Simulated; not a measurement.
# RaSe (hBN): how the settings move a single-point run

How sensitive is a single-point run of RaSe (hBN) to its settings? A reference run comes first, then three runs with altered input.

Program: an electronic-structure code. Level of theory: reference: DFT PBE, scalar-relativistic, plane waves, PAW. These are calculated values, not measurements.

## Step 1: The system as given

The structure is hexagonal, space group P6_3/mmc (No. 194). The conventional cell has a = 5.486 Å, b = 5.486 Å, c = 17.637 Å, α = 90.00°, β = 90.00°, γ = 120.00°. Ra (site symmetry -6m2) has 3 Se at 3.17 Å as nearest neighbours. Se (site symmetry -6m2) is surrounded by 3 Ra at 3.17 Å.

Coordinates:

```cif
data_structure
_symmetry_space_group_name_H-M 'P6_3/mmc'
_symmetry_Int_Tables_number 194
_cell_length_a 5.4859
_cell_length_b 5.4859
_cell_length_c 17.6375
_cell_angle_alpha 90.000
_cell_angle_beta 90.000
_cell_angle_gamma 120.000
_cell_volume 459.69
loop_
_atom_site_label
_atom_site_type_symbol
_atom_site_symmetry_multiplicity
_atom_site_Wyckoff_symbol
_atom_site_fract_x
_atom_site_fract_y
_atom_site_fract_z
_atom_site_occupancy
Ra1 Ra 2 c 0.33333 0.66667 0.25000 1
Se1 Se 2 d 0.33333 0.66667 0.75000 1
```

## Step 2: The reference run

input.yaml

```yaml
crystal:
  lattice:
    - [5.4859068978, 0.0, 0.0]
    - [-2.7429534489, 4.7509347363, 0.0]
    - [0.0, 0.0, 17.6374523593]
  atoms:
    - { symbol: Ra, position: [0.3333333333, 0.6666666667, 0.25] }
    - { symbol: Ra, position: [0.6666666667, 0.3333333333, 0.75] }
    - { symbol: Se, position: [0.3333333333, 0.6666666667, 0.75] }
    - { symbol: Se, position: [0.6666666667, 0.3333333333, 0.25] }
basis:
  ecutwfc: 600
  ecutrho_ratio: 5
kpoints:
  mp_grid: { grid: [6, 6, 2] }
  band_path:
    path:
      - [[0.0, 0.0, 0.0], [0.5, 0.0, 0.0], [0.33333333, 0.33333333, 0.0], [0.0, 0.0, 0.0], [0.0, 0.0, 0.5], [0.5, 0.0, 0.5], [0.33333333, 0.33333333, 0.5], [0.0, 0.0, 0.5]]
      - [[0.5, 0.0, 0.5], [0.5, 0.0, 0.0]]
      - [[0.33333333, 0.33333333, 0.5], [0.33333333, 0.33333333, 0.0]]
    npoints: 14
hamiltonian:
  xc: pbe
scf:
  occupations: { method: gaussian, width: 0.05 }
  n_extra_bands: 19
output:
  forces: true
  stress: true
  eigenvalues: true
  populations: true
  dos: { projected: true, de: 0.02, nscf_kmesh: { grid: [9, 9, 3] } }
  bader: true
  write_density: true
  write_potential: true
  elf: true
  volumetric_format: npy
```

The run is started by

```bash
$ dft run input.yaml --threads 2 --pin off --max-ram 3072MiB --backend cpu --events-out ev --progress --plain --runs-dir out
```

Excerpt of the output:

```text
[...]
Basis set: ecut = 600 eV, 15239 PW (Γ), exchange–correlation on 100×100×320 points (8 copies of the dense FFT grid, shifted against one another)
[...]
k-points: 14 of 72
[...]
SCF iter   1: F=—  HF=-41662.881815 eV  |F-HF|=—  |Δ(HF+E_count)|=         —  Δρ=2.36e-2  dr2=8.91e0  ethr=3.10e-3  ⟨swp⟩=8.9  Hψ=4131  notcnv=0  defer=41
preconditioner: auto → Resta (q_TF=auto, 2.003 Å⁻¹)  ε∞=1.5  [insulator: Δε(μ)=3.811 eV  Ē_g=12.633 eV  σ=0.050 eV  W_gap=1.00  n_scr=64 (ndim 8)  ℏωp=9.2 eV  f_vac=0.482  D(μ)=0.00/eV (n_scr^D=0)  ε∞_Penn≈1.5]
SCF iter   2: F=—  HF=-41660.032823 eV  |F-HF|=—  |Δ(HF+E_count)|=    2.85e0  Δρ=9.08e-3  dr2=6.75e-1  ethr=3.10e-3  ⟨swp⟩=3.2  Hψ=1310  notcnv=0  defer=176
[...]
SCF iter   7: F=—  HF=-41659.917691 eV  |F-HF|=—  |Δ(HF+E_count)|=   1.69e-5  Δρ=1.03e-5  dr2=6.46e-7  ethr=1.75e-8  ⟨swp⟩=2.0  Hψ=964  notcnv=0  defer=176
SCF iter   8: F=-41659.917692 eV  HF=-41659.917692 eV  |F-HF|=1.65e-9  |Δ(HF+E_count)|=   9.37e-7  Δρ=2.21e-6  dr2=3.57e-8  ethr=1.39e-10  ⟨swp⟩=23.3  Hψ=7701  notcnv=0
[...]
SCF converged after 8 iterations
Free energy (F): -41659.917692 eV
[...]
E sigma→0 (E₀):  -41659.917692 eV
Fermi energy:    0.963378 eV
[...]
  P = ⅓ Tr σ = -0.0143 GPa (-0.143 kbar)
[...]
```

Run time: 2 min. Hardware: 2 threads of Arm Neoverse V1, shared host; peak memory 2.5 GiB.

## Step 3: Variant: occupations.method methfessel_paxton, occupations.width 0.1, preconditioner none

input.yaml

```yaml
crystal:
  lattice:
    - [5.485906897805, 0.0, 0.0]
    - [-2.742953448903, 4.750934736296, 0.0]
    - [0.0, 0.0, 17.6374523593]
  atoms:
    - { symbol: Ra, position: [0.3333333333333, 0.6666666666667, 0.25] }
    - { symbol: Ra, position: [0.6666666666667, 0.3333333333333, 0.75] }
    - { symbol: Se, position: [0.3333333333333, 0.6666666666667, 0.75] }
    - { symbol: Se, position: [0.6666666666667, 0.3333333333333, 0.25] }
basis:
  ecutwfc: 600
  ecutrho_ratio: 5
kpoints:
  mp_grid: { grid: [6, 6, 2] }
hamiltonian:
  xc: pbe
scf:
  occupations: { method: methfessel_paxton, width: 0.1 }
  mixing: { preconditioner: none }
output:
  forces: true
  stress: true
```

The run is started by

```bash
$ dft run input.yaml --threads 2 --pin off --max-ram 3072MiB --backend cpu --events-out ev --progress --plain --runs-dir out
```

The program printed, shortened:

```text
Warning: RAYON_NUM_THREADS=2 ignored (pool sized by the plan → 2); use --threads N
[...]
Pseudopotentials: kind: paw
Pseudopotential: Ra, paw, valence charge 20, recommended cutoff 540 eV (normal), Ra.paw
Pseudopotential: Se, paw, valence charge 16, recommended cutoff 420 eV (normal), Se.paw
Functional definition: PBE
[...]
Crystal: 4 atoms, lattice volume = 459.688 Å³
Basis set: ecut = 600 eV, 15239 PW (Γ), exchange–correlation on 100×100×320 points (8 copies of the dense FFT grid, shifted against one another)
Bands: 41, of which v1, the nominal top of the filled ones, is band 36 counted from 1 (35 counted from 0)
Symmetry: 24 space group operations
Space group: P63/mmc (ITA 194), of the structure as read, at distance tolerance 7.7e-5 Å
k-points: 14 of 72
[...]
SCF iter   1: F=—  HF=-41662.880696 eV  |F-HF|=—  |Δ(HF+E_count)|=         —  Δρ=2.36e-2  dr2=8.86e0  ethr=3.10e-3  ⟨swp⟩=9.9  Hψ=2548  notcnv=0
[...]
SCF iter   8: F=-41659.917692 eV  HF=-41659.917692 eV  |F-HF|=1.62e-8  |Δ(HF+E_count)|=   5.25e-9  S|Δr|=    0.00e0  Δρ=1.81e-6  dr2=1.23e-8  ethr=1.39e-10  ⟨swp⟩=5.9  Hψ=2368  notcnv=0
[...]
SCF converged after 8 iterations
Stability not checked: this state was not tested for a lower state beside it, because cold or Methfessel-Paxton smearing, or corrected tetrahedra, fill the levels in a way that the test cannot read (fill_not_monotonic; see scf.lower_state_search)
Free energy (F): -41659.917692 eV
[...]
E sigma→0 (E₀):  -41659.917692 eV
Fermi energy:    0.967773 eV
Step filling:    the computed levels leave a gap of 1.7952 eV = 18.0 smearing widths at the electron count; against every level under it full and every level over it empty, smearing changes F+E_penalty+E_count by +2.11e-35 meV and its σ→0 estimate by -8.36e-34 meV
[...]
--- Forces (eV/Å), atoms counted from 1 ---
  atom   1  Ra    -0.00000000    -0.00000000     0.00000000
  atom   2  Ra     0.00000000     0.00000000     0.00000000
  atom   3  Se    -0.00000000    -0.00000000     0.00000000
  atom   4  Se    -0.00000000     0.00000000     0.00000000
[...]
--- Stress (GPa, compression-positive) ---
       -0.015352       0.000000       0.000000
        0.000000      -0.015352       0.000000
        0.000000       0.000000      -0.012254
  P = ⅓ Tr σ = -0.0143 GPa (-0.143 kbar)
```

Run time: 12 s. Hardware: 2 threads of Arm Neoverse V1, shared host; peak memory 1.6 GiB.

The changed input (smearing and mixing) leaves the energy the same to the digits printed.

## Step 4: Changing settings: occupations.method tetrahedron, accuracy low, width left to its default

input.yaml

```yaml
crystal:
  lattice:
    - [5.485906897805, 0.0, 0.0]
    - [-2.742953448903, 4.750934736296, 0.0]
    - [0.0, 0.0, 17.6374523593]
  atoms:
    - { symbol: Ra, position: [0.3333333333333, 0.6666666666667, 0.25] }
    - { symbol: Ra, position: [0.6666666666667, 0.3333333333333, 0.75] }
    - { symbol: Se, position: [0.3333333333333, 0.6666666666667, 0.75] }
    - { symbol: Se, position: [0.6666666666667, 0.3333333333333, 0.25] }
basis:
  ecutwfc: 600
  ecutrho_ratio: 5
kpoints:
  mp_grid: { grid: [6, 6, 2] }
hamiltonian:
  xc: pbe
scf:
  occupations: { method: tetrahedron }
output:
  forces: true
  stress: true
  write_density: true
  write_potential: true
  elf: true
  volumetric_format: npy
accuracy: low
```

The run is started by

```bash
$ dft run input.yaml --threads 2 --pin off --max-ram 3072MiB --backend cpu --events-out ev --progress --plain --runs-dir out
```

The program printed, shortened:

```text
Warning: output.forces, output.stress, relax.cell or npt_langevin: where a Kohn–Sham band that disperses or a degenerate level is filled in part under the method tetrahedron, the forces or the stress that this run publishes need not agree with its energy (scf.occupations.method in the [...]
Warning: RAYON_NUM_THREADS=2 ignored (pool sized by the plan → 2); use --threads N
band count auto-derived: 45 (N_el = 72.0; filled up to band 36; 44 by the electrons, moments and atoms)
[...]
[... 4 set-up lines as earlier in the session ...]
[...]
Crystal: 4 atoms, lattice volume = 459.688 Å³
Basis set: ecut = 600 eV, 15239 PW (Γ), exchange–correlation on 100×100×320 points (8 copies of the dense FFT grid, shifted against one another)
Bands: 45, of which v1, the nominal top of the filled ones, is band 36 counted from 1 (35 counted from 0)
[... 2 set-up lines as earlier in the session ...]
k-points: 14 of 72
[...]
WARN: The output density's exchange-correlation potential varies sharply where the density is thin. Do not read a vacuum level from v_tot or v_xc, or from such a field of the output density. On a cell that repeats whose density bears no net charge and no dipole along the vacuum's axis use [...]
SCF converged after 10 iterations
Stability not checked: this state was not tested for a lower state beside it, because cold or Methfessel-Paxton smearing, or corrected tetrahedra, fill the levels in a way that the test cannot read (fill_not_monotonic; see scf.lower_state_search)
an eigenvalue changed by more than its tolerance at an iteration that met the thresholds in force, so the SCF went on 2 times: the last check found none over its tolerance
Free energy (F): -41659.917692 eV
[...]
E sigma→0 (E₀):  -41659.917692 eV
Fermi energy:    0.064596 eV
[...]
--- Forces (eV/Å), atoms counted from 1 ---
  atom   1  Ra    -0.00000000    -0.00000000     0.00000000
  atom   2  Ra     0.00000000     0.00000000     0.00000000
  atom   3  Se     0.00000000    -0.00000000     0.00000000
  atom   4  Se     0.00000000     0.00000000     0.00000000
[...]
--- Stress (GPa, compression-positive) ---
       -0.015404       0.000000       0.000000
        0.000000      -0.015404       0.000000
        0.000000       0.000000      -0.012255
  P = ⅓ Tr σ = -0.0144 GPa (-0.144 kbar)
--- Band table (eV; the first three rows and the last of 14) ---
[...]
```

It took 23 s on 2 threads of Arm Neoverse V1, shared host; peak memory 1.7 GiB.

The changed input (smearing and accuracy level) leaves the energy the same to the digits printed.

## Step 5: Variant: pseudopotentials.kind nc, scf.algorithm density_mixing

input.yaml

```yaml
crystal:
  lattice:
    - [5.485906897805, 0.0, 0.0]
    - [-2.742953448903, 4.750934736296, 0.0]
    - [0.0, 0.0, 17.6374523593]
  atoms:
    - { symbol: Ra, position: [0.3333333333333, 0.6666666666667, 0.25] }
    - { symbol: Ra, position: [0.6666666666667, 0.3333333333333, 0.75] }
    - { symbol: Se, position: [0.3333333333333, 0.6666666666667, 0.75] }
    - { symbol: Se, position: [0.6666666666667, 0.3333333333333, 0.25] }
basis:
  ecutwfc: 600
  ecutrho_ratio: 5
kpoints:
  mp_grid: { grid: [6, 6, 2] }
hamiltonian:
  xc: pbe
  pseudopotentials: { kind: nc }
scf:
  occupations: { method: gaussian, width: 0.05 }
  algorithm: density_mixing
output:
  forces: true
  stress: true
```

The run is started by

```bash
$ dft run input.yaml --threads 2 --pin off --max-ram 3072MiB --backend cpu --events-out ev --progress --plain --runs-dir out
```

The program printed, shortened:

```text
Warning: basis.ecutwfc = 600 eV is below the records' recommended 1170.089609 eV, and the density's cutoff is lower with it unless basis.ecutrho_ratio is high enough to keep the records' density cutoff: compare with a run at a higher cutoff
Warning: basis.ecutrho_ratio = 5 (ecutrho = 3000 eV) is below the records' recommended 4680.358434 eV
Warning: RAYON_NUM_THREADS=2 ignored (pool sized by the plan → 2); use --threads N
[...]
Pseudopotentials: kind: nc
Pseudopotential: Ra, nc, valence charge 20, recommended cutoff 690 eV (normal), Ra.nc.paw
Pseudopotential: Se, nc, valence charge 16, recommended cutoff 1170.089609 eV (normal), Se.nc.paw
[... 1 set-up line as earlier in the session ...]
[...]
Crystal: 4 atoms, lattice volume = 459.688 Å³
Basis set: ecut = 600 eV, 15239 PW (Γ), exchange–correlation on 100×100×320 points (8 copies of the dense FFT grid, shifted against one another)
Bands: 41, of which v1, the nominal top of the filled ones, is band 36 counted from 1 (35 counted from 0)
[... 2 set-up lines as earlier in the session ...]
k-points: 14 of 72
[...]
SCF iter   1: F=—  HF=-14256.166656 eV  |F-HF|=—  |Δ(HF+E_count)|=         —  Δρ=1.03e-1  dr2=1.58e1  ethr=3.10e-3  ⟨swp⟩=8.9  Hψ=2712  notcnv=0
[...]
SCF iter   9: F=-14248.517885 eV  HF=-14248.517885 eV  |F-HF|=4.37e-9  |Δ(HF+E_count)|=   4.86e-8  Δρ=1.37e-6  dr2=6.85e-9  ethr=1.39e-10  ⟨swp⟩=6.8  Hψ=2730  notcnv=0
[...]
SCF converged after 9 iterations
Free energy (F): -14248.517885 eV
[...]
E sigma→0 (E₀):  -14248.517885 eV
Fermi energy:    1.102746 eV
[...]
--- Forces (eV/Å), atoms counted from 1 ---
  atom   1  Ra    -0.00000000    -0.00000000     0.00000000
  atom   2  Ra     0.00000000     0.00000000     0.00000000
  atom   3  Se     0.00000000    -0.00000000     0.00000000
  atom   4  Se    -0.00000000     0.00000000     0.00000000
[...]
--- Stress (GPa, compression-positive) ---
       -0.243916       0.000000       0.000000
        0.000000      -0.243916       0.000000
        0.000000       0.000000      -0.099021
  P = ⅓ Tr σ = -0.1956 GPa (-1.956 kbar)
```

Wall time 11 s (2 threads of Arm Neoverse V1, shared host); peak memory 0.91 GiB.

Total energies don't compare across a change of potentials; pressure, gap, moments and forces, where computed, barely move. The cutoff is under what these potentials recommend, as the log warns, so basis error is mixed in.

## Step 6: All runs together

| run | ending | energy change | pressure (GPa) | gap (eV) | force (eV/Å) | cycles | time |
| --- | --- | --- | --- | --- | --- | --- | --- |
| reference | converged | 0 | 0.0 | 1.80 | 0.00 | 8 | 2 min (other work) |
| 1: occupations.method methfessel_paxton, occupations.width 0.1, preconditioner none | converged | 0.0 meV/atom (σ→0) | 0.0 | 1.80 | 0.00 | 8 | 12 s |
| 2: occupations.method tetrahedron, accuracy low, width left to its default | converged | 0.0 meV/atom (σ→0) | 0.0 | 1.80 | 0.00 | 10 | 23 s |
| 3: pseudopotentials.kind nc, scf.algorithm density_mixing | converged | not comparable | -0.2 | 1.80 | 0.00 | 9 | 11 s |

Times don't compare one to one where runs were asked for different outputs or read a saved state (see the inputs); cycles count all SCF loops of a run, searches for a lower state included, where those made up much of it.

Residual by cycle in the longest SCF loop of each run; runs are numbered as in the table. The quantity is the density residual dr2, in eV.

| cycle | reference | run 1 | run 2 | run 3 |
| --- | --- | --- | --- | --- |
| 1 | 8.91 | 8.86 | 8.83 | 15.8 |
| 2 | 0.675 | 0.971 | 0.744 | 2.45 |
| 3 | 0.185 | 0.144 | 0.18 | 0.0773 |
| 4 | 0.00954 | 0.00586 | 0.0118 | 0.011 |
| 5 | 4.5e-4 | 1.7e-4 | 6.0e-4 | 7.1e-4 |
| 6 | 1.3e-5 | 1.2e-5 | 2.8e-5 | 4.9e-5 |
| 7 | 6.5e-7 | 5.4e-7 | 8.3e-7 | 1.1e-5 |
| 8 | 3.6e-8 | 1.2e-8 | 6.2e-8 | 1.7e-7 |
| 9 | - | - | 1.5e-9 | 6.9e-9 |
| 10 | - | - | 5.9e-11 | - |

**Reading.** Among the runs that keep the physical model, none moves the energy noticeably. The gap of the sound run lacks spin-orbit coupling.
